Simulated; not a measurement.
**MoPt2: a trial structure relaxed**

The task: take a trial cell of MoPt2 to zero force and stress.

Computed with an electronic-structure code (DFT PBE, scalar-relativistic, plane waves, PAW, unless a step's input says otherwise).

## (1) The system as given

The structure is hexagonal, space group P6/mmm (No. 191). The conventional cell has a = 4.177 Å, b = 4.177 Å, c = 3.659 Å, α = 90.00°, β = 90.00°, γ = 120.00°. Mo (site symmetry 6/mmm) has 12 Pt at 3.03 Å in its first shell of neighbours. Pt (site symmetry -6m2) is surrounded by 3 Pt at 2.41 Å and 6 Mo at 3.03 Å.

As a file:

```
Mo Pt
1.0
     4.17708    0.00000    0.00000
    -2.08854    3.61746    0.00000
     0.00000    0.00000    3.65903
Mo Pt
1 2
Direct
  0.00000 0.00000 0.00000
  0.33333 0.66667 0.50000
  0.66667 0.33333 0.50000
```

The cell is invented: species swapped into a database cell of LaCu2 (P6/mmm, No. 191), with Mo on the La sites and Pt on the Cu sites. The dimensions are guesses.

## (2) The guess as it stands, on a coarse mesh

input.yaml reads:

```yaml
crystal:
  lattice:
    - [4.17708168, 0.0, 0.0]
    - [-2.08854084, 3.61745885, 0.0]
    - [0.0, 0.0, 3.65902988]
  atoms:
    - { symbol: Mo, position: [0.0, 0.0, 0.0] }
    - { symbol: Pt, position: [0.33333333, 0.66666667, 0.5] }
    - { symbol: Pt, position: [0.66666667, 0.33333333, 0.5] }
basis:
  ecutwfc: 420
kpoints:
  mp_grid: { grid: [6, 6, 6] }
hamiltonian:
  xc: pbe
scf:
  occupations: { method: gaussian, width: 0.1 }
  lower_state_search: "off"
output:
  forces: true
  stress: true
  eigenvalues: true
```

Command:

```bash
$ dft run input.yaml --threads 1 --pin off --max-ram 2560MiB --backend cpu --events-out ev --progress --plain --runs-dir out
```

Standard output (excerpt; [...] marks lines left out):

```text
[...]
SCF converged after 7 iterations
Free energy (F): -29999.727431 eV
[...]
E sigma→0 (E₀):  -29999.711659 eV
Entropy (-TS):   -0.031544 eV (-10.515 meV/atom)
Fermi energy:    18.301201 eV
[...]
--- Forces (eV/Å), atoms counted from 1 ---
  atom   1  Mo     0.00000000    -0.00000000     0.00000000
  atom   2  Pt     0.00000000     0.00000000    -0.00000000
  atom   3  Pt     0.00000000     0.00000000     0.00000000
[...]
--- Stress (GPa, compression-positive) ---
        8.969752      -0.000000       0.000000
       -0.000000       8.969752       0.000000
        0.000000       0.000000     -28.346441
  P = ⅓ Tr σ = -3.4690 GPa (-34.690 kbar)
--- Band table (eV; the first three rows and the last of 28) ---
[...]
```

Wall time 2.3 s (1 thread of Arm Neoverse V2, shared host); peak memory 0.33 GiB.

From the probe: pressure -3.5 GPa, largest force 0.00 eV/Å, gap on this mesh none (metal). The coarse relaxation is skipped.

## (3) Spin check on a coarse mesh

input.yaml, as its differences from that of step 2:

```diff
@@ -6,3 +6,3 @@
   atoms:
-    - { symbol: Mo, position: [0.0, 0.0, 0.0] }
+    - { symbol: Mo, position: [0.0, 0.0, 0.0], spin: 1.0 }
     - { symbol: Pt, position: [0.33333333, 0.66666667, 0.5] }
@@ -22 +22,4 @@
   eigenvalues: true
+  populations: true
+magnetization:
+  spin_polarized: true
```

Command:

```bash
$ dft run input.yaml --threads 1 --pin off --max-ram 2560MiB --backend cpu --events-out ev --progress --plain --runs-dir out
```

Standard output (excerpt; [...] marks lines left out):

```text
[...]
SCF converged after 18 iterations
Magnetization: 1.8328 μB (25.9164 up, 24.0836 down)
Absolute magnetization: 1.8405 μB (∫|ρ↑−ρ↓|, with the PAW one-centre terms)
Spin contamination: 0.0405 ħ² per cell (⟨S²⟩ above its minimum at these occupations)
Per-site moments (μB) at R_I (Å): [(1.3656152144494735, 1.2486647343187787), (0.12673269496160466, 0.994801183552355), (0.12673269496160466, 0.994801183552355)]
[...]
--- Stress (GPa, compression-positive) ---
       10.005752      -0.000000       0.000000
       -0.000000      10.005752       0.000000
        0.000000       0.000000     -22.683446
  P = ⅓ Tr σ = -0.8906 GPa (-8.906 kbar)
--- Band table (eV; the first three rows and the last of 56) ---
[...]
--- Löwdin populations: 3 sites ---
  site symbol       q [e]    m [muB]
     0     Mo     13.9435     1.5939
     1     Pt     17.8365     0.1160
     2     Pt     17.8365     0.1160
  spilling = 0.007669 (of n_electrons = 50.000000)
```

Wall time 10 s (1 thread of Arm Neoverse V2, shared host); peak memory 0.36 GiB.

Site by site:

```
atom  moment in the atom's sphere (μB)  Löwdin electrons
 Mo1                              1.37             13.94
 Pt2                              0.13             17.84
 Pt3                              0.13             17.84
```

The Löwdin counts miss 0.38 of the 50 electrons, which the atomic orbitals do not span, so they are no charges.

The same cell is solved with trial moments on Mo. The largest site moment that stays is 1.37 μB and the cell's total 1.83 μB. The workflow keeps spin only above 0.25 μB on a site, so spin is kept from here on.

(Part 1 of 3 ends here.)
